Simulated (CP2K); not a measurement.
# C2H3BCl− (SMILES C#C[BH2-]Cl) at PM3

Aim: the vertical electron affinity of C2H3BCl− at PM3, from 2 runs. 

Program for the calculation: CP2K 2026.2.

2 further runs of the same task are left out: 2 set aside as unsound or not needed.

## Step 1: The system as given

C2H3BCl−: 7 atoms, total charge -1, spin state singlet. As SMILES, `C#C[BH2-]Cl`. The shape is that of a GFN2-xTB optimisation.

Bond lengths: C1–C2 1.203 Å, C2–B3 1.559 Å, B3–Cl4 1.922 Å, C1–H5 1.057 Å, B3–H6 1.207 Å, B3–H7 1.207 Å. Angles: C1–C2–B3 179.3°, C2–B3–Cl4 107.0°, C2–C1–H5 179.7°, C2–B3–H6 112.2°, C2–B3–H7 112.2°, Cl4–B3–H6 106.0°, Cl4–B3–H7 106.0°, H6–B3–H7 113.0°.

## Step 2: Energy and forces at PM3

gas.inp

```
&GLOBAL
  PROJECT_NAME gas
  RUN_TYPE ENERGY_FORCE
  PRINT_LEVEL MEDIUM
&END

&FORCE_EVAL
  METHOD Quickstep
  &DFT
    CHARGE -1
    &QS
      METHOD PM3
      EPS_DEFAULT 1.0E-10
      &SE
        &COULOMB
          CUTOFF [angstrom] 50
          RC_RANGE [angstrom] 0
        &END
        &EXCHANGE
          CUTOFF [angstrom] 50
          RC_RANGE [angstrom] 0
        &END
      &END
    &END
    &POISSON
      PERIODIC NONE
      POISSON_SOLVER ANALYTIC
    &END
    &SCF
      SCF_GUESS ATOMIC
      EPS_SCF 1.0E-06
      MAX_SCF 80
      ADDED_MOS 4
      &DIAGONALIZATION
        ALGORITHM STANDARD
      &END
      &MIXING
        METHOD DIRECT_P_MIXING
        ALPHA 0.4
      &END
    &END
    &PRINT
      &MOMENTS
        PERIODIC F
        REFERENCE COM
        MAX_MOMENT 1
      &END
      &MO ON
        ENERGIES T
        OCCUPATION_NUMBERS T
        NDIGITS 6
        &EACH
          QS_SCF 0
        &END
        ADD_LAST NUMERIC
      &END
      &HIRSHFELD OFF
      &END
    &END
  &END
  &SUBSYS
    &CELL
      ABC 20.4 18.5 18.4
      PERIODIC NONE
    &END
    &COORD
      C     -1.651490     0.099210    -0.741420
      C     -0.543980     0.121000    -0.273160
      B      0.888620     0.132110     0.342240
      Cl     1.217580    -1.632530     1.030170
      H     -2.623760     0.074350    -1.154350
      H      0.972500     0.877720     1.287080
      H      1.740540     0.328130    -0.490560
    &END
    &TOPOLOGY
      &CENTER_COORDINATES
      &END
    &END
  &END
  &PRINT
    &FORCES ON
    &END
  &END
&END
```

The run is started by

```
$ OMP_NUM_THREADS=1 cp2k.psmp gas.inp > gas.out
```

The log of the run:

```text
CP2K| version string:                                       CP2K version 2026.2
[...]
 GLOBAL| Method name                                                        CP2K
[...]
 GLOBAL| Run type                                                   ENERGY_FORCE
[...]
                             - Atoms:                                          7
[...]
                             - Spherical basis functions:                     19
[...]
 Number of electrons:                                                         22
[...]
     1 P_Mix/Diag. 0.40E+00    0.0     0.98032455       -19.7562123891 -1.98E+01
[...]
    18 DIIS/Diag.  0.20E-06    0.0     0.00000028       -24.2169202631 -1.17E-12
  *** SCF run converged in    18 steps ***
  Core-core repulsion energy [eV]:                            964.52104544308804
  Core Hamiltonian energy [eV]:                             -1016.89185552384833
  Two-electron integral energy [eV]:                        -1213.21020604303203
  Electronic energy [eV]:                                   -1623.49695854536435
  Total energy [eV]:                                         -658.97591310227631
  Atomic reference energy [eV]:                               657.72526327424930
  Heat of formation [kcal/mol]:                               -28.84067246521320
[...]
 SE_DIPOLE| Moment [Debye]          1.24201768      -0.10397145       0.57058130
 SE_DIPOLE| Derivative [a.u.]       0.00000000       0.00000000       0.00000000
 ENERGY| Total FORCE_EVAL ( QS ) energy [hartree]            -24.216920263079789
 FORCES| Atomic forces [hartree/bohr]
 FORCES|   Atom     x               y               z               |f|
 FORCES|      1  1.15208800E-02  9.89213498E-04  4.34519071E-03   1.23527285E-02
 FORCES|      2 -7.54330457E-04  1.31526873E-03 -4.38556826E-04   1.57837840E-03
 FORCES|      3 -8.73212032E-03 -3.16781025E-02  5.61821207E-03   3.33364127E-02
 FORCES|      4 -3.56465468E-03  2.11163247E-02 -8.07558086E-03   2.28871348E-02
 FORCES|      5 -1.36368043E-03 -2.61044498E-04 -3.99384600E-04   1.44474102E-03
 FORCES|      6  3.09468374E-03  3.19877778E-03 -4.18790684E-03   6.11128550E-03
 FORCES|      7 -2.00777844E-04  5.31956231E-03  3.13802634E-03   6.17942265E-03
 FORCES| Sum    -3.33066907E-16 -4.85722573E-17 -3.33066907E-16
 FORCES| Total atomic force                                       4.73525494E-16
[...]
```

Wall time 0.44 s (1 thread of Arm Neoverse N1, shared host); peak memory 0.13 GiB.

## Step 3: Doublet [C2H3BCl]2− at the same level

gas.inp

```
&GLOBAL
 PROJECT_NAME gas
 RUN_TYPE ENERGY_FORCE
 PRINT_LEVEL MEDIUM
&END

&FORCE_EVAL
 METHOD QS
 &DFT
  CHARGE -2
  MULTIPLICITY 2
  UNRESTRICTED_KOHN_SHAM T
  &QS
   METHOD PM3
   EPS_DEFAULT 1.0E-10
   &SE
    &COULOMB
     CUTOFF [angstrom] 50
     RC_RANGE [angstrom] 0
    &END
    &EXCHANGE
     CUTOFF [angstrom] 50
     RC_RANGE [angstrom] 0
    &END
   &END
  &END
  ! cluster boundary conditions
  &POISSON
   PERIODIC NONE
   POISSON_SOLVER ANALYTIC
  &END
  ! self-consistent field
  &SCF
   SCF_GUESS ATOMIC
   EPS_SCF 1.0E-06
   MAX_SCF 40
   &OT
    MINIMIZER DIIS
    PRECONDITIONER FULL_ALL
   &END
   &OUTER_SCF
    EPS_SCF 1.0E-06
    MAX_SCF 8
   &END
  &END
  &PRINT
   &MOMENTS
    PERIODIC F
    REFERENCE COM
    MAX_MOMENT 1
   &END
   &MO_CUBES
    NLUMO 3
    NHOMO -1
    WRITE_CUBE F
   &END
   &HIRSHFELD OFF
   &END
  &END
 &END
 &SUBSYS
  &CELL
   ABC 20.4 18.5 18.4
   PERIODIC NONE
  &END
  &COORD
   C     -1.651490     0.099210    -0.741420
   C     -0.543980     0.121000    -0.273160
   B      0.888620     0.132110     0.342240
   Cl     1.217580    -1.632530     1.030170
   H     -2.623760     0.074350    -1.154350
   H      0.972500     0.877720     1.287080
   H      1.740540     0.328130    -0.490560
  &END
  &TOPOLOGY
   &CENTER_COORDINATES
   &END
  &END
 &END
 &PRINT
  &FORCES ON
  &END
 &END
&END
```

The run is started by

```
$ OMP_NUM_THREADS=1 cp2k.psmp gas.inp > gas.out
```

The log of the run:

```text
CP2K| version string:                                       CP2K version 2026.2
[...]
 GLOBAL| Method name                                                        CP2K
[...]
 GLOBAL| Run type                                                   ENERGY_FORCE
[...]
                             - Atoms:                                          7
[...]
                             - Spherical basis functions:                     19
[...]
 Number of electrons:                                                         12
[...]
     1 OT DIIS     0.15E+00    0.0     0.21174052       -19.5947806541 -1.96E+01
[...]
     5 OT DIIS     0.15E+00    0.0     0.00000093       -23.9872695689 -1.42E-09
  *** SCF run converged in     5 steps ***
  Core-core repulsion energy [eV]:                            964.52104544308804
  Core Hamiltonian energy [eV]:                             -1044.57476418215765
  Two-electron integral energy [eV]:                        -1145.34616234317218
  Electronic energy [eV]:                                   -1617.24784535374374
  Total energy [eV]:                                         -652.72679991065581
  Atomic reference energy [eV]:                               657.72526327424930
  Heat of formation [kcal/mol]:                               115.26731261474968
[...]
 SE_DIPOLE| Moment [Debye]         -0.18214836       2.81650298      -0.94504186
 SE_DIPOLE| Derivative [a.u.]       0.00000000       0.00000000       0.00000000
 *** WARNING in qs_scf_post_se.F:140 :: Printing of MO cube files not ***
 *** implemented for Semi-Empirical method.                           ***
 ENERGY| Total FORCE_EVAL ( QS ) energy [hartree]            -23.987269569426822
 FORCES| Atomic forces [hartree/bohr]
 FORCES|   Atom     x               y               z               |f|
 FORCES|      1 -4.51543285E-02  5.10146185E-03 -2.12376446E-02   5.01595040E-02
 FORCES|      2  7.09381816E-02 -4.02837879E-03  3.20409823E-02   7.79427867E-02
 FORCES|      3 -5.29805793E-02  2.35832480E-02 -3.05784048E-02   6.55602792E-02
 FORCES|      4  1.15354257E-02 -3.03736801E-02  1.43671264E-02   3.55252137E-02
 FORCES|      5  2.83959381E-03 -2.01474898E-04  1.38492676E-03   3.16573961E-03
 FORCES|      6  4.88253306E-03  4.16162658E-03  5.68899585E-03   8.57455181E-03
 FORCES|      7  7.93917367E-03  1.75719732E-03 -1.66598192E-03   8.30022390E-03
 FORCES| Sum     5.55111512E-17  1.11022302E-16  2.77555756E-17
 FORCES| Total atomic force                                       1.27192026E-16
[...]
```

Wall time 2.3 s (1 thread of Arm Neoverse N1, shared host); peak memory 0.14 GiB.

## Step 4: What came out

Level: PM3.

```
                                                      quantity           value
                                singlet C2H3BCl−: total energy    -24.21692 Eh
                                 singlet C2H3BCl−: HOMO energy        -4.68 eV
                                 singlet C2H3BCl−: LUMO energy         6.47 eV
                               singlet C2H3BCl−: HOMO–LUMO gap        11.15 eV
   singlet C2H3BCl−: heat of formation at this unrelaxed shape  -28.8 kcal/mol
                    singlet C2H3BCl−: largest force on an atom      1.714 eV/Å
                             doublet [C2H3BCl]2−: total energy    -23.98727 Eh
doublet [C2H3BCl]2−: heat of formation at this unrelaxed shape  115.3 kcal/mol
                 doublet [C2H3BCl]2−: largest force on an atom      4.008 eV/Å
           vertical electron affinity (to the doublet dianion)       -6.249 eV
```

What this shows: The dianion lies 6.25 eV (603 kJ/mol) above the anion: the electron isn't bound at this level. The largest force (singlet C2H3BCl−) is 1.71 eV/Å: the shape isn't a stationary point for this species at this level.
